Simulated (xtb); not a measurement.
**GFN1-xTB (etemp 5000 K) run of quartet CrH3O4**

What is the solvation energy at fixed shape (GBSA, ether) of quartet CrH3O4 at GFN1-xTB (etemp 5000 K)? 

The results are computed with xtb 6.7.1.

2 further runs of the same task are left out: 2 set aside as unsound or not needed.

## (1) The molecule

CrH3O4: 8 atoms, total charge 0, spin state quartet. As SMILES of the parent species, `[O]=[Cr]([OH])([OH])[OH]`. The shape comes from GFN2-xTB, which is rough for such elements, and wasn't checked as a minimum. This is one conformer, not always the lowest. That shape belongs to the parent species and isn't relaxed for this state.

Bond lengths: Cr1–O2 1.544 Å, Cr1–O3 1.782 Å, Cr1–O5 1.832 Å, Cr1–O7 1.656 Å, O3–H4 0.963 Å, O5–H6 0.962 Å, O7–H8 0.957 Å. Angles: O2–Cr1–O3 111.7°, O2–Cr1–O5 106.9°, O2–Cr1–O7 123.3°, O3–Cr1–O5 85.3°, O3–Cr1–O7 111.2°, O5–Cr1–O7 112.1°, Cr1–O3–H4 124.5°, Cr1–O5–H6 122.4°, Cr1–O7–H8 172.9°.

## (2) Energy and one-electron properties at GFN1-xTB (etemp 5000 K)

geo.gen reads:

```
8 C
 Cr O H
   1  1      0.03175000     -0.20722000      0.44532000
   2  2     -0.09487000      0.10814000      1.95158000
   3  2      1.62030000      0.28213000     -0.19815000
   4  3      1.77673000      1.07841000     -0.71752000
   5  2     -0.61397000      1.24912000     -0.45908000
   6  3     -1.48283000      1.62303000     -0.28222000
   7  2     -0.47337000     -1.63277000     -0.22966000
   8  3     -0.76374000     -2.50083000     -0.51027000
```

Command:

```sh
$ xtb geo.gen --fod --uhf 3 --gfn 1 -P 1 > xtb.out 2> xtb.err
```

Output:

```text
* xtb version 6.7.1
[...]
          :  # basis functions                  32          :
[...]
          :  # electrons                        33          :
[...]
          :  Hamiltonian                  GFN1-xTB          :
[...]
          :  net charge                          0          :
          :  unpaired electrons                  3          :
[...]
   *** convergence criteria satisfied after 17 iterations ***
[...]
         ::                     SUMMARY                     ::
         :::::::::::::::::::::::::::::::::::::::::::::::::::::
         :: total energy             -22.130656535944 Eh    ::
         :: gradient norm              0.070606265306 Eh/a0 ::
         :: HOMO-LUMO gap              0.973541222497 eV    ::
         ::.................................................::
         :: SCC energy               -22.243546189856 Eh    ::
         :: -> electrostatic           0.205288559245 Eh    ::
         :: repulsion energy           0.115088638713 Eh    ::
         :: dispersion energy         -0.002198984801 Eh    ::
         :: halogen bond corr.         0.000000000000 Eh    ::
         :: add. restraining           0.000000000000 Eh    ::
         :: total charge               0.000000000507 e     ::
         :::::::::::::::::::::::::::::::::::::::::::::::::::::
[...]
        18        0.7099           -0.3919110             -10.6644 (HOMO)
        19        0.2034           -0.3561341              -9.6909 (LUMO)
[...]
     #   Z sym  total        # sym  WBO       # sym  WBO       # sym  WBO
 ---------------------------------------------------------------------------
     1  24      4.749 --     2      1.742     7      1.135     3      0.929
                             5      0.859
     2   8      1.870 --     1      1.742
     3   8      1.811 --     1      0.929     4      0.800
     4   1      0.840 --     3      0.800
     5   8      1.750 --     1      0.859     6      0.809
     6   1      0.843 --     5      0.809
     7   8      2.005 --     1      1.135     8      0.793
     8   1      0.829 --     7      0.793
 ---------------------------------------------------------------------------
[...]
          | TOTAL ENERGY              -22.130656535944 Eh   |
          | GRADIENT NORM               0.070606265306 Eh/α |
          | HOMO-LUMO GAP               0.973541222497 eV   |
           -------------------------------------------------
[...]
```

Standard error:

```text
normal termination of xtb
```

It also wrote fod:

```text
0.52305229
    0.35999882
    0.29877508
    0.00165758
    0.28794783
    0.00447229
    0.15845780
    0.00234431
```

Run time: 0.12 s. Hardware: 1 thread of Arm Neoverse V1, shared host.

Atomic charges (e):

```tsv
atom	Mulliken
Cr1	+0.771
O2	-0.406
O3	-0.495
H4	+0.403
O5	-0.534
H6	+0.392
O7	-0.542
H8	+0.410
```

## (3) The charge distribution at GFN1-xTB (GBSA ether, etemp 5000 K)

input.xyz reads:

```xyz
8
CrO(OH)3
Cr     0.03175000    -0.20722000     0.44532000
O     -0.09487000     0.10814000     1.95158000
O      1.62030000     0.28213000    -0.19815000
H      1.77673000     1.07841000    -0.71752000
O     -0.61397000     1.24912000    -0.45908000
H     -1.48283000     1.62303000    -0.28222000
O     -0.47337000    -1.63277000    -0.22966000
H     -0.76374000    -2.50083000    -0.51027000
```

Command:

```sh
$ xtb input.xyz --uhf 3 --dipole --molden --fod --gfn 1 --gbsa ether | tee run.log
```

Output:

```text
* xtb version 6.7.1
[...]
      * Solvation model:               GBSA
        Solvent                        ether
[...]
        Solvent mass                       7.4120E+01 g/mol
[...]
          :  # basis functions                  32          :
[...]
          :  # electrons                        33          :
[...]
          :  Hamiltonian                  GFN1-xTB          :
[...]
          :  net charge                          0          :
          :  unpaired electrons                  3          :
[...]
   *** convergence criteria satisfied after 16 iterations ***
[...]
         ::                     SUMMARY                     ::
         :::::::::::::::::::::::::::::::::::::::::::::::::::::
         :: total energy             -22.163401606394 Eh    ::
         :: w/o Gsasa/hb/shift       -22.149377527284 Eh    ::
         :: gradient norm              0.067379441075 Eh/a0 ::
         :: HOMO-LUMO gap              0.972498098955 eV    ::
         ::.................................................::
         :: SCC energy               -22.276291260306 Eh    ::
         :: -> electrostatic           0.220175949062 Eh    ::
         :: -> Gsolv                  -0.035973999280 Eh    ::
         ::    -> Gelec               -0.021949920169 Eh    ::
         ::    -> Gsasa               -0.006164229283 Eh    ::
         ::    -> Ghb                 -0.011321395636 Eh    ::
         ::    -> Gshift               0.003461545808 Eh    ::
         :: repulsion energy           0.115088638713 Eh    ::
         :: dispersion energy         -0.002198984801 Eh    ::
         :: halogen bond corr.         0.000000000000 Eh    ::
[...]
        18        0.7100           -0.3987315             -10.8500 (HOMO)
        19        0.2038           -0.3629928              -9.8775 (LUMO)
[...]
     #   Z sym  total        # sym  WBO       # sym  WBO       # sym  WBO
 ---------------------------------------------------------------------------
     1  24      4.772 --     2      1.724     7      1.161     3      0.932
                             5      0.872
     2   8      1.851 --     1      1.724
     3   8      1.788 --     1      0.932     4      0.773
     4   1      0.812 --     3      0.773
     5   8      1.727 --     1      0.872     6      0.772
     6   1      0.805 --     5      0.772
     7   8      1.991 --     1      1.161     8      0.753
     8   1      0.789 --     7      0.753
 ---------------------------------------------------------------------------
[...]
          | TOTAL ENERGY              -22.163401606394 Eh   |
          | GRADIENT NORM               0.067379441075 Eh/α |
          | HOMO-LUMO GAP               0.972498098955 eV   |
           -------------------------------------------------
[...]
```

Standard error:

```text
normal termination of xtb
```

It also wrote fod:

```text
0.52017709
    0.33039334
    0.29630807
    0.00178227
    0.31035469
    0.00487754
    0.17134168
    0.00229522
```

Run time: 0.13 s. Hardware: 1 thread of Arm Neoverse V1, shared host.

Atomic charges (e):

```tsv
atom	Mulliken
Cr1	+0.761
O2	-0.468
O3	-0.526
H4	+0.434
O5	-0.540
H6	+0.434
O7	-0.552
H8	+0.455
```

## (4) Summary of results

At GFN1-xTB (etemp 5000 K):

| quantity | value |
| --- | --- |
| gas phase: total energy | -22.13066 Eh |
| gas phase: dipole moment | 4.59 D |
| gas phase: HOMO energy (partly filled) | -10.66 eV |
| gas phase: LUMO energy | -9.69 eV |
| gas phase: dispersion energy | -5.77 kJ/mol |
| GBSA, ether: total energy | -22.16340 Eh |
| GBSA, ether: dipole moment | 5.32 D |
| GBSA, ether: HOMO energy (partly filled) | -10.85 eV |
| GBSA, ether: LUMO energy | -9.88 eV |
| GBSA, ether: dispersion energy | -5.77 kJ/mol |
| GBSA, ether: solvent term in the energy | -94.4 kJ/mol |
| energy change from gas to solvent at fixed shape | -0.891 eV |

In words: The solvent model (GBSA, ether) lowers the energy by 0.89 eV (−86.0 kJ/mol) at the same shape. Mulliken charges (gas phase) run from -0.54 on O7 to +0.77 on Cr1. Mulliken charges (GBSA, ether) run from -0.55 on O7 to +0.76 on Cr1.
